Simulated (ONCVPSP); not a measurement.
# Tc: generating and testing an ONCV potential

Task: generate the file, and judge it by its errors in other configurations, its logarithmic derivatives, its ghosts and its cutoff.

Program: ONCVPSP 4.0.1. Reference atom: PBE, scalar-relativistic, spherical and spin-unpolarised. All values are calculated.

**1. The design**

The settings as typed:

```json
{
 "element": "technetium (Tc, Z = 43)",
 "type": "optimised norm-conserving Vanderbilt (ONCV)",
 "frozen core": "[Ar] 3d10",
 "valence charge": "15",
 "reference configuration": "4s2 4p6 4d5 (charge +2)",
 "partial waves": "4s: rc 1.15 bohr, ncon 4, nbas 7, qcut 6.4 1/bohr, 2 projectors, debl 3.7 Ha; 4p: rc 1.45 bohr, ncon 4, nbas 8, qcut 9.4 1/bohr, 2 projectors, debl 2.4 Ha; 4d: rc 2.15 bohr, ncon 5, nbas 10, qcut 8 1/bohr, 2 projectors, debl 3.4 Ha",
 "local potential": "polynomial inside 1.00 bohr (lpopt 5, dvloc0 -1 Ha)",
 "core correction": "Teter function, fcfact 1.75, rcfact 1.2"
}
```

**2. Generation**

The input, Tc.dat:

```
# ATOM AND REFERENCE CONFIGURATION
# atsym  z   nc   nv     iexc    psfile
  Tc 43.00    6    3        4      upf
#
#   n    l    f
    1    0    2.00
    2    0    2.00
    2    1    6.00
    3    0    2.00
    3    1    6.00
    3    2   10.00
    4    0    2.00
    4    1    6.00
    4    2    5.00
#
# PSEUDOPOTENTIAL AND OPTIMIZATION
# lmax
    2
#
#   l,   rc,      ep,       ncon, nbas, qcut
    0    1.15    0.00    4    7    6.40
    1    1.45    0.00    4    8    9.40
    2    2.15    0.00    5   10    8.00
#
# LOCAL POTENTIAL
# lloc, lpopt,  rc(5),   dvloc0
    4    5    1.00   -1.00
#
# VANDERBILT-KLEINMAN-BYLANDER PROJECTORs
# l, nproj, debl
    0    2    3.70
    1    2    2.40
    2    2    3.40
#
# MODEL CORE CHARGE
# icmod, fcfact, rcfact
    3    1.75    1.20
#
# LOG DERIVATIVE ANALYSIS
# epsh1, epsh2, depsh
   -5.00    5.00    0.04
#
# OUTPUT GRID
# rlmax, drl
    6.00    0.01
#
# TEST CONFIGURATIONS
# ncnf
    4
# nvcnf
#   n    l    f
    4
    4    0    2.00
    4    1    6.00
    4    2    5.00
    5    0    2.00
#
    4
    4    0    2.00
    4    1    6.00
    4    2    5.00
    5    0    1.00
#
    3
    4    0    2.00
    4    1    6.00
    4    2    4.00
#
    3
    4    0    2.00
    4    1    6.00
    4    2    6.00
#
```

On the command line:

```console
$ oncvpsp.x < Tc.dat > Tc.out
```

What the program wrote to Tc.out (without the consistency checks and plot data):

```text
ONCVPSP  (Optimized Norm-Conservinng Vanderbilt PSeudopotential)
scalar-relativistic version 4.0.1

#   n    l    f        energy (Ha)
    1    0    2.00    -7.6751429E+02
    2    0    2.00    -1.1001149E+02
    2    1    6.00    -9.8520074E+01
    3    0    2.00    -1.9655070E+01
    3    1    6.00    -1.5882528E+01
    3    2   10.00    -9.7780414E+00
    4    0    2.00    -3.2932571E+00
    4    1    6.00    -2.2633495E+00
    4    2    5.00    -8.2690781E-01

Reference configufation results
  iterations    23
  all-electron total energy (Ha)   -4.28474682D+03

Begin loop to  construct optimized pseudo wave functions
and semi-local pseudopoentials for all angular momenta

   Wellstate for l =  0  n =  6
     eigenvalue =   0.4067
     asymptotic potential =   0.9067
     half-point radius =  3.3700

Calculating optimized projector #   1

 for l=   0

    Fraction of norm inside rc  0.637670
    Optimizing pswf for qcut=   6.40 a_B^-1,  ecut=  20.48 Ha
    Residual kinetic energy error=  1.28D-02 Ha

    Energy error per electron        Cutoff
         Ha          eV             Ha
         0.01000     0.27211       21.51
         0.00100     0.02721       77.16
         0.00010     0.00272       94.66
         0.00001     0.00027      130.22

Calculating optimized projector #   2

 for l=   0

    Fraction of norm inside rc  0.031063
    Optimizing pswf for qcut=   6.40 a_B^-1,  ecut=  20.48 Ha
    Residual kinetic energy error=  2.98D-03 Ha

    Energy error per electron        Cutoff
         Ha          eV             Ha
         0.01000     0.27211       16.65
         0.00100     0.02721       24.45
         0.00010     0.00272       67.82
         0.00001     0.00027       96.78

   Wellstate for l =  1  n =  6
     eigenvalue =   0.1367
     asymptotic potential =   0.6367
     half-point radius =  5.3384

Calculating optimized projector #   1

 for l=   1

    Fraction of norm inside rc  0.774835
    Optimizing pswf for qcut=   9.39 a_B^-1,  ecut=  44.07 Ha
    Residual kinetic energy error=  1.36D-06 Ha

    Energy error per electron        Cutoff
         Ha          eV             Ha
         0.01000     0.27211       20.51
         0.00100     0.02721       29.62
         0.00010     0.00272       35.67
         0.00001     0.00027       40.17

Calculating optimized projector #   2

 for l=   1

    Fraction of norm inside rc  0.034547
    Optimizing pswf for qcut=   9.39 a_B^-1,  ecut=  44.07 Ha
    Residual kinetic energy error=  6.92D-07 Ha

    Energy error per electron        Cutoff
         Ha          eV             Ha
         0.01000     0.27211        8.45
         0.00100     0.02721       24.13
         0.00010     0.00272       32.59
         0.00001     0.00027       38.54

   Wellstate for l =  2  n =  7
     eigenvalue =   2.5731
     asymptotic potential =   3.0731
     half-point radius =  4.0002

Calculating optimized projector #   1

 for l=   2

    Fraction of norm inside rc  0.807819
    Optimizing pswf for qcut=   7.99 a_B^-1,  ecut=  31.95 Ha
    Residual kinetic energy error=  5.61D-08 Ha

    Energy error per electron        Cutoff
         Ha          eV             Ha
         0.01000     0.27211       15.59
         0.00100     0.02721       20.08
         0.00010     0.00272       23.84
         0.00001     0.00027       26.79

Calculating optimized projector #   2

 for l=   2

    Fraction of norm inside rc  0.125311
    Optimizing pswf for qcut=   7.99 a_B^-1,  ecut=  31.95 Ha
    Residual kinetic energy error=  1.36D-06 Ha

    Energy error per electron        Cutoff
         Ha          eV             Ha
         0.01000     0.27211       16.88
         0.00100     0.02721       21.92
         0.00010     0.00272       26.00
         0.00001     0.00027       29.26

Construct Vanderbilt / Kleinmman-Bylander projectors

B matrix Hermiticity error, ll=   0
   1   2   -3.9461E-04

  Orthonormal projector coefficients  1.9355E+01  3.1483E+00

B matrix Hermiticity error, ll=   1
   1   2   -2.0487E-04

  Orthonormal projector coefficients  1.1886E+01  1.6376E+00

B matrix Hermiticity error, ll=   2
   1   2    1.8676E-04

  Orthonormal projector coefficients -1.0481E+01  3.4312E+00

Model core correction analysis
  based on d2Exc/dn_idn_j

d2excae - all-electron derivatives

   -3.453209D-02   -3.074032D-02   -1.878580D-02
   -3.074053D-02   -2.893677D-02   -2.031790D-02
   -1.878593D-02   -2.031789D-02   -2.176085D-02

d2excps - pseudofunction derivatives with no core correction

   -3.924718D-02   -3.434377D-02   -2.027750D-02
   -3.434430D-02   -3.147441D-02   -2.137864D-02
   -2.027785D-02   -2.137865D-02   -2.240235D-02

rms 2nd derivative error    2.619512E-03

rmatch, rhocmatch    0.7224   13.4349

Teter function model core charge with specified parameters

d2excps - pseudofunction derivatives with core correction

   -3.674156D-02   -3.246825D-02   -1.972018D-02
   -3.246865D-02   -3.007686D-02   -2.096617D-02
   -1.972045D-02   -2.096616D-02   -2.226271D-02

rms 2nd derivative error    1.290669E-03

Pseudoatom total energy  -79.604807

Diagnostic tests using Vanderbilt-Kleinman-Bylander pseudopotentials
  1 or more projectors used as specified by nproj input data

   l    rcore       rmatch      e in        delta e   norm test  slope test

   0   1.1519098   1.1868843  -3.2932571  -0.0000413   1.0001560   1.0001928
   0   1.1519098   1.1868843   0.4067429  -0.0000044   1.0005776   1.0005776

   1   1.4545871   1.4987515  -2.2633495  -0.0000111   1.0001305   1.0001508
   1   1.4545871   1.4987515   0.1366505   0.0000168   1.0003678   1.0003678

   2   2.1587704   2.2243153  -0.8269078  -0.0000158   1.0000646   1.0000487
   2   2.1587704   2.2243153   2.5730922  -0.0000533   0.9997523   0.9997523

 Testing for bound ghosts
   n   l    E NL Schr. Eq   E Basis Diag.   E Cutoff

   1   0       -3.293298       -3.293007    141.62

   2   1       -2.263361       -2.263297    143.22

   3   2       -0.826924       -0.826830    119.06

 Testing for highly-localized positive-energy ghosts
       l    <radius>/rc     E Basis Diag.   E Cutoff

       0        0.818544        6.014780    141.62  WARNING - GHOST(+)

       2        0.378364        4.473945    119.06  WARNING - GHOST(+)

Test configuration 0

   n   l     f        eae           eps        diff
   1   0  2.0000 -767.51429117
   2   0  2.0000 -110.01148598
   2   1  6.0000  -98.52007374
   3   0  2.0000  -19.65507038
   3   1  6.0000  -15.88252776
   3   2 10.0000   -9.77804144
   4   0  2.0000   -3.29325710   -3.29329837   -4.13D-05
   4   1  6.0000   -2.26334951   -2.26336063   -1.11D-05
   4   2  5.0000   -0.82690781   -0.82692361   -1.58D-05

    Total energies and differences
      AE_ref= -4.28474682D+03  AE_tst= -4.28474682D+03  dif=  0.00D+00
      PS_ref= -7.96048068D+01  PS_tst= -7.96048068D+01  dif=  5.68D-14
      PSP excitation error= -5.68D-14

Test configuration 1

   n   l     f        eae           eps        diff
   1   0  2.0000 -766.91233092
   2   0  2.0000 -109.41704346
   2   1  6.0000  -97.92516606
   3   0  2.0000  -19.05958363
   3   1  6.0000  -15.28708537
   3   2 10.0000   -9.18309683
   4   0  2.0000   -2.69664682   -2.69618762    4.59D-04
   4   1  6.0000   -1.66631993   -1.66606046    2.59D-04
   4   2  5.0000   -0.24482824   -0.24482488    3.36D-06
   5   0  2.0000   -0.18533585   -0.18532669    9.15D-06

    Total energies and differences
      AE_ref= -4.28474682D+03  AE_tst= -4.28559224D+03  dif= -8.45D-01
      PS_ref= -7.96048068D+01  PS_tst= -8.04503382D+01  dif= -8.46D-01
      PSP excitation error=  1.09D-04

Test configuration 2

   n   l     f        eae           eps        diff
   1   0  2.0000 -767.19161285
   2   0  2.0000 -109.69318972
   2   1  6.0000  -98.20150579
   3   0  2.0000  -19.33634392
   3   1  6.0000  -15.56382946
   3   2 10.0000   -9.45961730
   4   0  2.0000   -2.97466468   -2.97440812    2.57D-04
   4   1  6.0000   -1.94488147   -1.94472561    1.56D-04
   4   2  5.0000   -0.51802035   -0.51801900    1.35D-06
   5   0  1.0000   -0.41872512   -0.41870857    1.65D-05

    Total energies and differences
      AE_ref= -4.28474682D+03  AE_tst= -4.28529260D+03  dif= -5.46D-01
      PS_ref= -7.96048068D+01  PS_tst= -8.01506654D+01  dif= -5.46D-01
      PSP excitation error=  7.33D-05

Test configuration 3

   n   l     f        eae           eps        diff
   1   0  2.0000 -768.05351894
   2   0  2.0000 -110.55727336
   2   1  6.0000  -99.06547522
   3   0  2.0000  -20.19494501
   3   1  6.0000  -16.42237941
   3   2 10.0000  -10.31877144
   4   0  2.0000   -3.80983525   -3.80900455    8.31D-04
   4   1  6.0000   -2.77012434   -2.76959493    5.29D-04
   4   2  4.0000   -1.29188068   -1.29143038    4.50D-04

    Total energies and differences
      AE_ref= -4.28474682D+03  AE_tst= -4.28369190D+03  dif=  1.05D+00
      PS_ref= -7.96048068D+01  PS_tst= -7.85500068D+01  dif=  1.05D+00
      PSP excitation error=  1.14D-04

Test configuration 4

   n   l     f        eae           eps        diff
   1   0  2.0000 -767.05776422
   2   0  2.0000 -109.55063509
   2   1  6.0000  -98.05953787
   3   0  2.0000  -19.19643949
   3   1  6.0000  -15.42389982
   3   2 10.0000   -9.31896613
   4   0  2.0000   -2.84529797   -2.84566753   -3.70D-04
   4   1  6.0000   -1.82180285   -1.82196331   -1.60D-04
   4   2  6.0000   -0.42221050   -0.42225705   -4.66D-05

    Total energies and differences
      AE_ref= -4.28474682D+03  AE_tst= -4.28536566D+03  dif= -6.19D-01
      PS_ref= -7.96048068D+01  PS_tst= -8.02237048D+01  dif= -6.19D-01
      PSP excitation error=  5.82D-05
```

It took 3.6 s on 1 thread of AMD EPYC 9R45, shared host.

All-electron and pseudo partial waves u(r) = r·R(r), from the program's wave files:

| r (bohr) | 4d AE | 4d PS |
| --- | --- | --- |
| 0.108 | -0.1763 | 0.0031 |
| 0.215 | -0.3842 | 0.0231 |
| 0.322 | -0.3546 | 0.0725 |
| 0.430 | -0.1642 | 0.1568 |
| 0.538 | 0.0784 | 0.2715 |
| 0.645 | 0.3068 | 0.4029 |
| 0.752 | 0.4964 | 0.5358 |
| 0.860 | 0.6411 | 0.6557 |
| 0.968 | 0.7404 | 0.7494 |
| 1.075 | 0.8001 | 0.8110 |
| 1.182 | 0.8289 | 0.8418 |
| 1.290 | 0.8341 | 0.8465 |
| 1.398 | 0.8218 | 0.8314 |
| 1.505 | 0.7974 | 0.8035 |
| 1.612 | 0.7649 | 0.7680 |
| 1.720 | 0.7268 | 0.7280 |
| 1.828 | 0.6855 | 0.6858 |
| 1.935 | 0.6432 | 0.6432 |
| 2.042 | 0.6007 | 0.6006 |
| 2.150 | 0.5583 | 0.5583 |
| 2.258 | 0.5172 | 0.5171 |
| 2.365 | 0.4780 | 0.4779 |
| 2.472 | 0.4406 | 0.4406 |
| 2.580 | 0.4050 | 0.4049 |
| 2.688 | 0.3714 | 0.3714 |
| 2.795 | 0.3403 | 0.3403 |

Densities times 4π (e/bohr³); a dash where the program caps the true core:

| r (bohr) | pseudo valence | true core | model core |
| --- | --- | --- | --- |
| 0.108 | 0.5079 | – | 22.38 |
| 0.322 | 3.346 | – | 15.11 |
| 0.538 | 8.881 | – | 6.613 |
| 0.752 | 13.35 | 9.916 | 1.752 |
| 0.968 | 12.47 | 1.047 | 0.221 |
| 1.182 | 8.211 | 0.1148 | 0.006027 |
| 1.398 | 4.498 | 0.01285 | 0.0004258 |
| 1.612 | 2.333 | 0.001531 | 0.0001036 |
| 1.828 | 1.202 | 0.0001855 | 1.589e-05 |
| 2.042 | 0.6366 | 2.363e-05 | 7.145e-06 |
| 2.258 | 0.3441 | 2.995e-06 | 1.454e-06 |
| 2.472 | 0.1917 | 4e-07 | 9.703e-07 |
| 2.688 | 0.1085 | 1e-07 | 0 |

**3. The configuration tests of the same run**

Energies count from the reference configuration 4s2 4p6 4d5; the error is all-electron less pseudo.

```tsv
valence configuration	charge	ΔE all-electron (eV)	error AE − PS (meV)
4s2 4p6 4d5 5s2	0	-23.005	+3.0
4s2 4p6 4d5 5s1	+1	-14.852	+2.0
4s2 4p6 4d4	+3	28.706	+3.1
4s2 4p6 4d6	+1	-16.839	+1.6
```

**4. Scattering by logarithmic derivatives**

Taken from the files of the generation run. The phase is arctan(r·R′/R) of the radial function R, unwrapped, with energies in Ha. A pole is an energy at which the radial function vanishes at the test radius. The pseudo phase is shifted by a multiple of π to meet the all-electron one at the reference energy. Levels narrower than the energy grid can be missing from the poles. The last column is the largest difference on the grid between −0.5 and +0.5 Ha.

| channel | radius (bohr) | reference (Ha) | poles AE | poles PS | window around the reference with phases within 0.05 rad (Ha) | largest difference near zero (rad) |
| --- | --- | --- | --- | --- | --- | --- |
| s | 1.17 | -3.29 | 0.72 | 0.72 | the whole range | 0.000 |
| p | 1.47 | -2.26 | -0.74 | -0.74 | the whole range | 0.000 |
| d | 2.18 | -0.83 | -0.40, 4.09 | -0.40, 4.04, 4.59 | below 4.4 | 0.000 |

Phases (rad) along the scan:

| E (Ha) | d AE | d PS | p AE | p PS |
| --- | --- | --- | --- | --- |
| -4.96 | 1.384 | 1.384 | 1.067 | 1.067 |
| -4.48 | 1.369 | 1.369 | 0.944 | 0.944 |
| -4.00 | 1.351 | 1.351 | 0.717 | 0.716 |
| -3.52 | 1.328 | 1.328 | 0.242 | 0.241 |
| -3.04 | 1.295 | 1.295 | -0.510 | -0.510 |
| -2.56 | 1.244 | 1.244 | -1.036 | -1.036 |
| -2.08 | 1.153 | 1.153 | -1.290 | -1.290 |
| -1.60 | 0.916 | 0.917 | -1.429 | -1.429 |
| -1.12 | -0.304 | -0.304 | -1.518 | -1.518 |
| -0.64 | -1.414 | -1.414 | -1.584 | -1.584 |
| -0.16 | -1.674 | -1.674 | -1.638 | -1.638 |
| 0.32 | -1.864 | -1.864 | -1.687 | -1.687 |
| 0.80 | -2.212 | -2.212 | -1.738 | -1.738 |
| 1.28 | -3.311 | -3.312 | -1.794 | -1.794 |
| 1.76 | -4.195 | -4.195 | -1.862 | -1.862 |
| 2.24 | -4.452 | -4.452 | -1.955 | -1.956 |
| 2.72 | -4.564 | -4.564 | -2.096 | -2.099 |
| 3.20 | -4.631 | -4.631 | -2.337 | -2.345 |
| 3.68 | -4.678 | -4.679 | -2.780 | -2.802 |
| 4.16 | -4.718 | -4.726 | -3.415 | -3.451 |
| 4.64 | -4.756 | -7.866 | -3.905 | -3.935 |

**5. Plane-wave cutoff and ghosts**

Read off the output, the cutoffs (Ha) at which the residual kinetic energy of the hardest occupied pseudo-wave falls to 1 and 0.1 mHa per electron: 77 Ha and 95 Ha.

The program's own ghost test: no bound ghost flagged; GHOST(+) flagged for s at 163.7 eV, d at 121.7 eV.

Cutoff (Ha) at which the first wave of each channel reaches a given error (Ha per electron):

| error | s | p | d |
| --- | --- | --- | --- |
| 1.0e-02 | 21.5 | 20.5 | 15.6 |
| 3.2e-03 | 43.8 | 25.6 | 18.0 |
| 1.0e-03 | 77.2 | 29.6 | 20.1 |
| 3.2e-04 | 87.1 | 32.8 | 22.1 |
| 1.0e-04 | 94.7 | 35.7 | 23.8 |
| 3.2e-05 | 102.4 | 38.0 | 25.4 |
| 1.0e-05 | 130.2 | 40.2 | 26.8 |

**6. Results**

| quantity | value |
| --- | --- |
| cutoffs for 1 and 0.1 mHa per electron, occupied waves | 77 Ha and 95 Ha |
| bound ghosts | none found |
| GHOST(+) flags | s at 164 eV, d at 122 eV |
| largest test error (AE − PS) | +3.1 meV, for 4s2 4p6 4d4 |
| largest phase difference near zero energy, channels read | 0.000 rad |
| rms error of d²Exc/dn², without and with the model core | 2.62 and 1.29 mHa |

What this shows: The worst unpolarised test, 4s2 4p6 4d4, is off by 3.1 meV on 28.7 eV; by total energies transferability rates as very good. By its cutoff, 77 Ha for the looser tolerance, it is very hard. At the looser tolerance the 4s wave is the slowest; 4p needs 30 Ha. The program's ghost test flags no bound state. Near zero energy the phases of the channels with partial waves agree within 0.001 rad. The program also flags highly localised states, GHOST(+) (s, d). All of this concerns the isolated atom, not yet a solid.
